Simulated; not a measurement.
# Zr3SiO8: further runs on a relaxed guess, part 3 of 3

This session takes a relaxed cell of Zr3SiO8 and sets out to see whether it has a gap, which orbitals make up the states near it and how charge is shared, tighten the relaxation and test it by its phonons.

DFT PBE, scalar-relativistic, plane waves, PAW. Earlier steps stand in the parts before.

### 5 Force constants and dispersion

Contents of input.yaml:

```yaml
crystal:
  lattice:
    - [6.2883215321, 0.0, 0.0]
    - [0.0, 3.3423130305, 3.339543432]
    - [0.0, -3.3423130305, 3.339543432]
  atoms:
    - { symbol: Zr, position: [0.2607345255, 0.9948587451, 0.9948587451] }
    - { symbol: Zr, position: [0.0, 0.4839403214, 0.4839403214] }
    - { symbol: Zr, position: [0.7392654745, 0.9948587451, 0.9948587451] }
    - { symbol: Si, position: [0.5, 0.5024731271, 0.5024731271] }
    - { symbol: O, position: [0.0, 0.816264907, 0.2022961581] }
    - { symbol: O, position: [0.7183444516, 0.6833919901, 0.6833919901] }
    - { symbol: O, position: [0.5, 0.2202781728, 0.782300365] }
    - { symbol: O, position: [0.2829033568, 0.3179727389, 0.3179727389] }
    - { symbol: O, position: [0.7170966432, 0.3179727389, 0.3179727389] }
    - { symbol: O, position: [0.0, 0.2022961581, 0.816264907] }
    - { symbol: O, position: [0.2816555484, 0.6833919901, 0.6833919901] }
    - { symbol: O, position: [0.5, 0.782300365, 0.2202781728] }
basis:
  ecutwfc: 420
kpoints:
  mp_grid: { grid: [4, 6, 6] }
hamiltonian:
  xc: pbe
scf:
  occupations: { method: fixed }
output:
  eigenvalues: true
phonons:
  method: dfpt
  dielectric: true
  rigid_motions: translations
  qmesh: [1, 2, 2]
  temperatures: { t_max: 1000, t_step: 100 }
  qpath:
    path:
      - [[0.0, 0.0, 0.0], [0.0, 0.5, -0.5], [0.0, 0.50041415, -0.49958585]]
      - [[0.0, 0.49958585, 0.49958585], [0.0, 0.0, 0.0], [0.5, 0.0, 0.0], [0.5, 0.49958585, 0.49958585]]
      - [[0.5, 0.50041415, -0.49958585], [0.5, 0.5, -0.5], [0.0, 0.5, -0.5]]
      - [[0.0, 0.0, 0.0], [0.0, 0.5, 0.0], [0.5, 0.5, 0.0], [0.5, 0.0, 0.0], [0.5, 0.5, -0.5]]
    npoints: 8
```

Launch:

```
$ dft run input.yaml --threads 1 --pin off --max-ram 2560MiB --backend cpu --events-out ev --progress --plain --runs-dir out
```

Standard output:

```text
Warning: phonons: the dynamical matrix that this run interpolates holds no multipole term above the dipole-dipole one, and a site of this crystal is no centre of inversion, so its interpolated transverse optical and acoustic branches and sound speeds can stay off near Gamma, and the density of states and the thermodynamics with them. What a run solves at a wave vector of phonons.qpoints, Gamma apart, where the deck admits one, is free of this, and under fd what a larger phonons.supercell samples
Warning: RAYON_NUM_THREADS=1 ignored (pool sized by the plan → 1); use --threads N
Engine: dft, x86_64-unknown-linux-gnu
Pseudopotentials: kind: paw
Pseudopotential: Zr, paw, valence charge 12, recommended cutoff 420 eV (normal), Zr.paw
Pseudopotential: Si, paw, valence charge 4, recommended cutoff 420 eV (normal), Si.paw
Pseudopotential: O, paw, valence charge 6, recommended cutoff 420 eV (normal), O.paw
Functional definition: PBE
  parameter kappa = 0.804
  parameter beta = 0.06672455060314922
  exchange = pbe_x(kappa = kappa, mu = beta*pi^2/3)
  correlation = pbe_c(beta = beta)
Crystal: 12 atoms, lattice volume = 140.378 Å³
Basis set: ecut = 420 eV, 2757 PW (Γ), exchange–correlation on 90×64×64 points (8 copies of the dense FFT grid, shifted against one another)
Bands: 56, of which v1, the nominal top of the filled ones, is band 44 counted from 1 (43 counted from 0)
Symmetry: 4 space group operations
k-points: 76 of 144 (irreducible under 1 space group operation, time reversal used)
Non-local potential: Zr, projectors of the file, l = 0: 3, l = 1: 2, l = 2: 2, l = 3: 2
Non-local potential: Si, projectors of the file, l = 0: 2, l = 1: 2, l = 2: 2
Non-local potential: O, projectors of the file, l = 0: 2, l = 1: 2, l = 2: 1
PAW form: soft (Blöchl's): semilocal exchange-correlation on the pseudo side does not see the compensation charge
PAW one-centre angular grid: Zr, 590 points (default); XC on 64 Gauss nodes
PAW one-centre angular grid: Si, 110 points (default); XC on 64 Gauss nodes
PAW one-centre angular grid: O, 110 points (default); XC on 64 Gauss nodes
Initial density: superposition of atomic densities (neutral atoms: chi_scale 0, normalization atom), corrected by the library's trained network
Initial wavefunctions: pseudopotential atomic-orbital guess
Functional: x = pbe(κ = 0.804, μ = 0.2195149727645171), c = pbe(β = 0.06672455060314922)
SCF iter   1: F=—  HF=-17743.957867 eV  |F-HF|=—  |Δ(HF+E_count)|=         —  Δρ=4.13e-3  dr2=2.18e-2  ethr=1.77e-3  ⟨swp⟩=5.0  Hψ=14900  notcnv=0  defer=678
preconditioner: auto → Resta (q_TF=auto, 2.524 Å⁻¹)  ε∞=4.2  [insulator: Δε(μ)=2.583 eV  Ē_g=15.956 eV  n_scr=36 (ndim 8)  ℏωp=28.4 eV  f_vac=0.004  ε∞_Penn≈4.2]
SCF iter   2: F=—  HF=-17743.953485 eV  |F-HF|=—  |Δ(HF+E_count)|=   4.38e-3  Δρ=2.15e-3  dr2=3.72e-3  ethr=2.48e-5  ⟨swp⟩=2.0  Hψ=8404  notcnv=0  defer=760
SCF iter   3: F=—  HF=-17743.953642 eV  |F-HF|=—  |Δ(HF+E_count)|=   1.56e-4  Δρ=8.62e-4  dr2=7.82e-4  ethr=4.23e-6  ⟨swp⟩=2.0  Hψ=6003  notcnv=0  defer=760
SCF iter   4: F=—  HF=-17743.953690 eV  |F-HF|=—  |Δ(HF+E_count)|=   4.83e-5  Δρ=2.47e-4  dr2=5.73e-5  ethr=8.89e-7  ⟨swp⟩=2.0  Hψ=6117  notcnv=0  defer=614
SCF iter   5: F=—  HF=-17743.953723 eV  |F-HF|=—  |Δ(HF+E_count)|=   3.31e-5  Δρ=1.01e-4  dr2=1.18e-5  ethr=6.51e-8  ⟨swp⟩=2.0  Hψ=7024  notcnv=0  defer=256
SCF iter   6: F=—  HF=-17743.953725 eV  |F-HF|=—  |Δ(HF+E_count)|=   2.02e-6  Δρ=4.02e-5  dr2=1.98e-6  ethr=1.35e-8  ⟨swp⟩=2.0  Hψ=6340  notcnv=0  defer=244
SCF iter   7: F=—  HF=-17743.953724 eV  |F-HF|=—  |Δ(HF+E_count)|=   1.15e-6  Δρ=1.08e-5  dr2=1.15e-7  ethr=2.25e-9  ⟨swp⟩=2.0  Hψ=5913  notcnv=0  defer=244
SCF iter   8: F=—  HF=-17743.953724 eV  |F-HF|=—  |Δ(HF+E_count)|=   1.63e-7  Δρ=2.64e-6  dr2=8.81e-9  ethr=1.31e-10  ⟨swp⟩=2.0  Hψ=7005  notcnv=0  defer=244
SCF iter   9: F=—  HF=-17743.953724 eV  |F-HF|=—  |Δ(HF+E_count)|=   8.08e-9  Δρ=2.53e-6  dr2=7.25e-9  ethr=1.00e-11  ⟨swp⟩=2.0  Hψ=6993  notcnv=0  defer=244
SCF iter  10: F=—  HF=-17743.953724 eV  |F-HF|=—  |Δ(HF+E_count)|=   1.26e-9  Δρ=3.14e-7  dr2=1.26e-10  ethr=8.24e-12  ⟨swp⟩=2.0  Hψ=6228  notcnv=0  defer=244
SCF iter  11: F=-17743.953724 eV  HF=-17743.953724 eV  |F-HF|=3.64e-12  |Δ(HF+E_count)|=  1.13e-10  Δρ=6.17e-8  dr2=4.91e-12  ethr=1.00e-12  ⟨swp⟩=14.4  Hψ=23993  notcnv=0
SCF 1 converged in 11 iterations: F = -17743.953724 eV  dr2 = 4.91e-12
NSCF: frozen V_eff on 2 k-points
DFPT response loops at Γ: preconditioner auto → Resta (q_TF=auto, 2.524 Å⁻¹)  ε∞=4.9 (no band partly filled); β = 1.00, the filter's whole step (`scf.mixing.beta` (0.50) is not read by the response loops at its default; to damp them type it under 1.00, their step now; it binds the ground state too); Broyden in place of MSR1
the run's response loops start from zero, take more passes and end by a threshold: the memory limit or budget leaves too little room for the subspace of the ground state's own states beside the solves, or none could be made (phonons.method)
```

Wall time 16 min (1 thread of AMD EPYC 9R45 (Zen 5), shared host).

Time ran out before the run ended; nothing from it is used below.

### 6 Zone-centre modes

input.yaml: that of step 5 with these lines changed.

```diff
@@ -32,10 +32 @@
   rigid_motions: translations
-  qmesh: [1, 2, 2]
-  temperatures: { t_max: 1000, t_step: 100 }
-  qpath:
-    path:
-      - [[0.0, 0.0, 0.0], [0.0, 0.5, -0.5], [0.0, 0.50041415, -0.49958585]]
-      - [[0.0, 0.49958585, 0.49958585], [0.0, 0.0, 0.0], [0.5, 0.0, 0.0], [0.5, 0.49958585, 0.49958585]]
-      - [[0.5, 0.50041415, -0.49958585], [0.5, 0.5, -0.5], [0.0, 0.5, -0.5]]
-      - [[0.0, 0.0, 0.0], [0.0, 0.5, 0.0], [0.5, 0.5, 0.0], [0.5, 0.0, 0.0], [0.5, 0.5, -0.5]]
-    npoints: 8
```

Launch:

```
$ dft run input.yaml --threads 1 --pin off --max-ram 2560MiB --backend cpu --events-out ev --progress --plain --runs-dir out
```

Standard output:

```text
Warning: RAYON_NUM_THREADS=1 ignored (pool sized by the plan → 1); use --threads N
[... 10 set-up lines as earlier in the session ...]
Crystal: 12 atoms, lattice volume = 140.378 Å³
Basis set: ecut = 420 eV, 2757 PW (Γ), exchange–correlation on 90×64×64 points (8 copies of the dense FFT grid, shifted against one another)
Bands: 56, of which v1, the nominal top of the filled ones, is band 44 counted from 1 (43 counted from 0)
[... 1 set-up line as earlier in the session ...]
k-points: 76 of 144 (irreducible under 1 space group operation, time reversal used)
[... 10 set-up lines as earlier in the session ...]
SCF iter   1: F=—  HF=-17743.957867 eV  |F-HF|=—  |Δ(HF+E_count)|=         —  Δρ=4.13e-3  dr2=2.18e-2  ethr=1.77e-3  ⟨swp⟩=5.0  Hψ=14900  notcnv=0  defer=678
preconditioner: auto → Resta (q_TF=auto, 2.524 Å⁻¹)  ε∞=4.2  [insulator: Δε(μ)=2.583 eV  Ē_g=15.956 eV  n_scr=36 (ndim 8)  ℏωp=28.4 eV  f_vac=0.004  ε∞_Penn≈4.2]
SCF iter   2: F=—  HF=-17743.953485 eV  |F-HF|=—  |Δ(HF+E_count)|=   4.38e-3  Δρ=2.15e-3  dr2=3.72e-3  ethr=2.48e-5  ⟨swp⟩=2.0  Hψ=8404  notcnv=0  defer=760
SCF iter   3: F=—  HF=-17743.953642 eV  |F-HF|=—  |Δ(HF+E_count)|=   1.56e-4  Δρ=8.62e-4  dr2=7.82e-4  ethr=4.23e-6  ⟨swp⟩=2.0  Hψ=6003  notcnv=0  defer=760
SCF iter   4: F=—  HF=-17743.953690 eV  |F-HF|=—  |Δ(HF+E_count)|=   4.83e-5  Δρ=2.47e-4  dr2=5.73e-5  ethr=8.89e-7  ⟨swp⟩=2.0  Hψ=6117  notcnv=0  defer=614
SCF iter   5: F=—  HF=-17743.953723 eV  |F-HF|=—  |Δ(HF+E_count)|=   3.31e-5  Δρ=1.01e-4  dr2=1.18e-5  ethr=6.51e-8  ⟨swp⟩=2.0  Hψ=7024  notcnv=0  defer=256
SCF iter   6: F=—  HF=-17743.953725 eV  |F-HF|=—  |Δ(HF+E_count)|=   2.02e-6  Δρ=4.02e-5  dr2=1.98e-6  ethr=1.35e-8  ⟨swp⟩=2.0  Hψ=6340  notcnv=0  defer=244
SCF iter   7: F=—  HF=-17743.953724 eV  |F-HF|=—  |Δ(HF+E_count)|=   1.15e-6  Δρ=1.08e-5  dr2=1.15e-7  ethr=2.25e-9  ⟨swp⟩=2.0  Hψ=5913  notcnv=0  defer=244
SCF iter   8: F=—  HF=-17743.953724 eV  |F-HF|=—  |Δ(HF+E_count)|=   1.63e-7  Δρ=2.64e-6  dr2=8.81e-9  ethr=1.31e-10  ⟨swp⟩=2.0  Hψ=7005  notcnv=0  defer=244
SCF iter   9: F=—  HF=-17743.953724 eV  |F-HF|=—  |Δ(HF+E_count)|=   8.08e-9  Δρ=2.53e-6  dr2=7.25e-9  ethr=1.00e-11  ⟨swp⟩=2.0  Hψ=6993  notcnv=0  defer=244
SCF iter  10: F=—  HF=-17743.953724 eV  |F-HF|=—  |Δ(HF+E_count)|=   1.26e-9  Δρ=3.14e-7  dr2=1.26e-10  ethr=8.24e-12  ⟨swp⟩=2.0  Hψ=6228  notcnv=0  defer=244
SCF iter  11: F=-17743.953724 eV  HF=-17743.953724 eV  |F-HF|=3.64e-12  |Δ(HF+E_count)|=  1.13e-10  Δρ=6.17e-8  dr2=4.91e-12  ethr=1.00e-12  ⟨swp⟩=14.4  Hψ=23993  notcnv=0
SCF 1 converged in 11 iterations: F = -17743.953724 eV  dr2 = 4.91e-12
NSCF: frozen V_eff on 2 k-points
DFPT response loops at Γ: preconditioner auto → Resta (q_TF=auto, 2.524 Å⁻¹)  ε∞=4.9 (no band partly filled); β = 1.00, the filter's whole step (`scf.mixing.beta` (0.50) is not read by the response loops at its default; to damp them type it under 1.00, their step now; it binds the ground state too); Broyden in place of MSR1
the run's response loops start from zero, take more passes and end by a threshold: the memory limit or budget leaves too little room for the subspace of the ground state's own states beside the solves, or none could be made (phonons.method)
```

Wall time 5.4 min (1 thread of AMD EPYC 9R45 (Zen 5), shared host).

The run hit its time limit, so its numbers aren't used.

### 7 Results

What follows sums up all 3 parts.

| quantity | value |
| --- | --- |
| gap | 2.54 eV, direct on the path |

**Reading.** The gap is 2.54 eV, with the valence top at Γ and the conduction bottom at Γ on the path. Of the projected weight, the top eV of the valence band is O 2p (95 %), and the lowest eV of the conduction band Zr 4d (81 %).
